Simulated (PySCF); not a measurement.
**CH8B3N3: runs on many settings**

Aim: see how CH8B3N3 (`CN1BNBNB1`) answers to the choice of functional, basis, grid and SCF options, and what happens with inputs that are wrong on purpose.

Computed with PySCF 2.14.0, with density-fitted response routines of our own, on a single molecule in the gas phase. Atoms are numbered from 0 throughout.

### 1 The molecule as given

15 atoms, charge 0, multiplicity 1; geometry from: GFN2-xTB.

Bonds of the start (Å): C0–N1 1.45, N1–B2 1.42, B2–N3 1.42, N3–B4 1.42, B4–N5 1.41, N5–B6 1.42, B6–N1 1.42, C0–H7 1.09, C0–H8 1.09, C0–H9 1.09, B2–H10 1.18, N3–H11 1.01, B4–H12 1.17, N5–H13 1.01, B6–H14 1.18.

### 2 Nuclear shieldings: PBE0/6-311+G(2d,p)

Job settings and geometry (Å):

```
{"job": {"kind": "nmr", "xc": "PBE0", "basis": "6-311+G(2d,p)", "pop": false, "grid": 4}, "charge": 0, "multiplicity": 1}
C      2.162547    -0.353548     0.053543
N      0.729273    -0.110980     0.034318
B     -0.159533    -1.219097    -0.020860
N     -1.551509    -0.963522    -0.069111
B     -2.101839     0.340755    -0.067422
N     -1.174669     1.407856    -0.009576
B      0.229191     1.217399     0.041425
H      2.525102    -0.595104    -0.949863
H      2.402155    -1.191723     0.709254
H      2.693676     0.530302     0.404679
H      0.249796    -2.321006    -0.022249
H     -2.178845    -1.752218    -0.104959
H     -3.261079     0.527026    -0.111838
H     -1.527043     2.352714    -0.003883
H      0.958363     2.139137     0.094630
```

With the program's defaults for keys left out, this is: GIAO PBE0/6-311+G(2d,p) NMR shielding, non-relativistic, gas phase.

Run with:

```console
OMP_NUM_THREADS=1 python probes_run.py task.json out
```

This one command runs all jobs of the session in turn.

The program printed:

```text
coarse grid: 12496 points
cycle   1  E = -281.6506414242  dE =  9.518e-01  |g| = 5.197e-01  |ddm| = 3.397e+00
cycle   2  E = -281.6110397940  dE =  3.960e-02  |g| = 6.899e-01  |ddm| = 8.561e-01
cycle   3  E = -281.7151613353  dE = -1.041e-01  |g| = 5.598e-02  |ddm| = 4.533e-01
cycle   4  E = -281.7157219323  dE = -5.606e-04  |g| = 2.472e-02  |ddm| = 5.618e-02
cycle   5  E = -281.7158567150  dE = -1.348e-04  |g| = 4.264e-03  |ddm| = 1.884e-02
cycle   6  E = -281.7158594493  dE = -2.734e-06  |g| = 2.320e-03  |ddm| = 3.902e-03
final grid: 322216 points
cycle   7  E = -281.6980644708  dE = -5.968e-05  |g| = 9.388e-03  |ddm| = 7.835e-02
cycle   8  E = -281.6980520316  dE =  1.244e-05  |g| = 1.218e-02  |ddm| = 1.369e-02
cycle   9  E = -281.6980828299  dE = -3.080e-05  |g| = 1.035e-03  |ddm| = 6.936e-03
cycle  10  E = -281.6980830349  dE = -2.050e-07  |g| = 3.981e-04  |ddm| = 8.563e-04
cycle  11  E = -281.6980830707  dE = -3.581e-08  |g| = 1.048e-04  |ddm| = 2.914e-04
cycle  12  E = -281.6980830728  dE = -2.076e-09  |g| = 3.169e-05  |ddm| = 7.261e-05
cycle  13  E = -281.6980830730  dE = -1.974e-10  |g| = 6.592e-06  |ddm| = 2.509e-05
converged SCF energy = -281.6980830730

GIAO shielding tensors (ppm)
atom      isotropic    diamagn.    paramagn.     s11        s22        s33       span
  0 C      148.171     246.396     -98.225    120.353    136.101    188.059     67.706
  1 N      122.721     311.918    -189.198    -31.945    148.457    251.651    283.595
  2 B       74.338     194.777    -120.440     47.970     63.821    111.222     63.252
  3 N      125.584     319.748    -194.164    -18.478    156.209    239.020    257.499
  4 B       77.448     192.687    -115.239     50.051     62.369    119.925     69.874
  5 N      126.020     319.543    -193.524    -16.609    156.570    238.098    254.707
  6 B       74.805     194.686    -119.881     48.808     66.436    109.171     60.363
  7 H       28.515      30.462      -1.947     24.758     26.212     34.575      9.816
  8 H       28.560      30.850      -2.290     24.481     27.457     33.741      9.261
  9 H       28.679      31.005      -2.326     24.614     28.129     33.293      8.679
 10 H       26.829      31.369      -4.540     24.191     27.334     28.961      4.770
 11 H       26.373      30.677      -4.304     22.323     26.729     30.067      7.744
 12 H       27.032      29.525      -2.493     24.456     27.835     28.804      4.348
 13 H       26.436      30.549      -4.114     22.358     26.774     30.174      7.816
 14 H       26.895      31.620      -4.725     24.259     27.518     28.908      4.650
```

Run time: 53 s. Hardware: 1 thread of Intel Xeon Platinum 8488C, shared host; peak memory 0.92 GiB.

The references, computed at this level on geometries of the same kind, shield at (ppm): 1H TMS 31.98, 13C TMS 188.9, 15N NH3 263.5, 11B BF3·OEt2 101.8. Their shielding less the atom's gives the shift. The references are single molecules in the gas phase, so shifts against H2O, NH3, PH3, H3PO4 or CFCl3 are not on the usual liquid scales and can be off by tens of ppm. Atoms listed in one row are averaged.

```tsv
atoms	environment	σ (ppm)	δ (ppm)
C0	methyl carbon bonded to N	148.2	40.7
H11, H13	hydrogen on a nitrogen bonded to 2 B, in a 6-membered ring	26.40	5.57
H10, H14	hydrogen on a boron bonded to 2 N, in a 6-membered ring	26.86	5.11
H12	hydrogen on a boron bonded to 2 N, in a 6-membered ring	27.03	4.94
H7, H8, H9	hydrogen on a methyl carbon bonded to N	28.58	3.39
N1	nitrogen bonded to C, 2 B, in a 6-membered ring	122.7	140.8
N3, N5	nitrogen bonded to 2 B, H, in a 6-membered ring	125.8	137.7
B2, B6	boron bonded to 2 N, H, in a 6-membered ring	74.6	27.2
B4	boron bonded to 2 N, H, in a 6-membered ring	77.4	24.4
```

Ring of atoms N1, B2, N3, B4, N5, B6: NICS(0) -2.2, NICS(1) -3.3, NICS(1)zz -6.5 ppm (means of both faces). 

### 3 J couplings: PBE0/Sadlej pVTZ

Settings changed since step 2:

```diff
@@ -1,2 +1,2 @@
-{"job": {"kind": "nmr", "xc": "PBE0", "basis": "6-311+G(2d,p)", "pop": false, "grid": 4}, "charge": 0, "multiplicity": 1}
+{"job": {"kind": "j", "xc": "PBE0", "basis": "Sadlej pVTZ", "scf": {"max_cycle": 8}}, "charge": 0, "multiplicity": 1}
 C      2.162547    -0.353548     0.053543
```

Level: PBE0/Sadlej pVTZ.

The program printed:

```text
KeyError: 'Element b (Z=5) not found in basis Sadlej pVTZ version 1'
```

Wall time 0.02 s (1 thread of Intel Xeon Platinum 8488C, shared host).

**What went wrong.** The basis Sadlej pVTZ has no functions for an element of the molecule, so the input was refused before any integral. Cure: choose a basis that covers all elements.

### 4 Ultraviolet spectrum: PBE/def2-SVPD

Settings changed since step 3:

```diff
@@ -1,2 +1,2 @@
-{"job": {"kind": "j", "xc": "PBE0", "basis": "Sadlej pVTZ", "scf": {"max_cycle": 8}}, "charge": 0, "multiplicity": 1}
+{"job": {"kind": "uv", "xc": "PBE", "basis": "def2-SVPD", "nstates": 12, "ntriplets": 0, "tda": true}, "charge": 0, "multiplicity": 1}
 C      2.162547    -0.353548     0.053543
```

Method: TDA PBE/def2-SVPD, vertical, gas phase, core orbitals frozen in the response.

The program printed:

```text
coarse grid: 12496 points
cycle   1  E = -281.2441951642  dE =  6.709e-01  |g| = 6.417e-01  |ddm| = 1.181e+01
cycle   2  E = -281.0176870482  dE =  2.265e-01  |g| = 1.173e+00  |ddm| = 3.693e+00
cycle   3  E = -281.3469259044  dE = -3.292e-01  |g| = 1.241e-01  |ddm| = 2.207e+00
cycle   4  E = -281.3504681919  dE = -3.542e-03  |g| = 4.350e-02  |ddm| = 4.417e-01
cycle   5  E = -281.3508950006  dE = -4.268e-04  |g| = 1.160e-02  |ddm| = 1.241e-01
cycle   6  E = -281.3509122882  dE = -1.729e-05  |g| = 7.389e-03  |ddm| = 2.358e-02
cycle   7  E = -281.3509248206  dE = -1.253e-05  |g| = 1.397e-03  |ddm| = 1.718e-02
cycle   8  E = -281.3509253331  dE = -5.125e-07  |g| = 2.379e-04  |ddm| = 4.416e-03
final grid: 120784 points
cycle   9  E = -281.3916726504  dE = -4.662e-05  |g| = 1.488e-02  |ddm| = 5.101e-01
cycle  10  E = -281.3915520407  dE =  1.206e-04  |g| = 2.725e-02  |ddm| = 7.045e-02
cycle  11  E = -281.3917247915  dE = -1.728e-04  |g| = 2.405e-03  |ddm| = 4.490e-02
cycle  12  E = -281.3917261424  dE = -1.351e-06  |g| = 4.738e-04  |ddm| = 6.674e-03
cycle  13  E = -281.3917261823  dE = -3.992e-08  |g| = 2.092e-04  |ddm| = 1.604e-03
cycle  14  E = -281.3917261923  dE = -9.946e-09  |g| = 4.855e-05  |ddm| = 4.909e-04
cycle  15  E = -281.3917261928  dE = -5.374e-10  |g| = 1.702e-05  |ddm| = 1.363e-04
converged SCF energy = -281.3917261928

Static polarisability (au): isotropic 75.882, principal 52.673 81.314 93.659

Singlet excitations
state   eV       nm        f      main configurations
  1   5.9679    207.8   0.01430   H->L 0.53, H->L+1 0.21, H-1->L+1 0.16
  2   6.2942    197.0   0.00400   H->L+2 0.99
  3   6.3889    194.1   0.10955   H->L+1 0.56, H->L 0.28, H-1->L 0.09
  4   6.8304    181.5   0.00016   H->L+3 0.86, H-1->L+2 0.13
  5   6.8451    181.1   0.00054   H-1->L+2 0.86, H->L+3 0.13
  6   6.8718    180.4   0.00038   H->L+4 0.99
  7   7.0080    176.9   0.01764   H-2->L 0.53, H-2->L+1 0.21, H-3->L 0.16
  8   7.0250    176.5   0.25126   H-1->L 0.48, H-1->L+1 0.13, H->L+1 0.13
  9   7.1108    174.4   0.01345   H-2->L+1 0.47, H-2->L 0.37, H-3->L+1 0.09
 10   7.1247    174.0   0.26758   H-1->L+1 0.57, H-1->L 0.19
 11   7.1484    173.4   0.00671   H-3->L 0.68, H-2->L+1 0.23
 12   7.2472    171.1   0.02267   H-3->L+1 0.83, H-3->L 0.08
```

It took 28 s on 1 thread of Intel Xeon Platinum 8488C, shared host; peak memory 0.68 GiB.

The orbitals next to the gap, with their largest atomic shares:

```tsv
orbital	eV	atoms
HOMO−3	-7.77	B4 24 %, H12 21 %, N5 10 %
HOMO−2	-7.68	B6 18 %, B2 18 %, H14 15 %
HOMO−1	-6.92	N3 34 %, N5 33 %, B6 8 %
HOMO	-6.38	N1 42 %, C0 11 %, N5 9 %
LUMO	-0.73	B2 33 %, N3 12 %, N1 12 %
LUMO+1	-0.66	B6 28 %, B4 21 %, N5 13 %
LUMO+2	-0.09	B4 29 %, B2 17 %, B6 16 %
```

With each of the 12 states as a Gaussian band of 0.4 eV half-width at 1/e, the curve within the window shown has maxima at 175 nm (ε 23,000) L/(mol cm). Beyond the last state computed it falls off for lack of states. The curve at chosen wavelengths:

(nm, ε (L/mol/cm)): (164, 6309), (167, 11994), (169, 16189), (172, 21309), (175, 23214), (177, 22404), (180, 18926), (182, 15955), (185, 11831), (188, 8883), (190, 7594), (193, 6329), (196, 5413), (198, 4834), (201, 3940), (204, 3053), (206, 2507), (209, 1800), (212, 1248), (214, 962), (217, 637), (219, 478), (222, 303), (225, 187), (227, 133), (230, 78)

Further results of this job:

```tsv
property	computed
dipole moment (D)	0.10
polarisability (Å³)	11.24
HOMO–LUMO gap (eV)	5.66
−ε(HOMO) (eV)	6.38
```

(Part 1 of 2 ends here.)
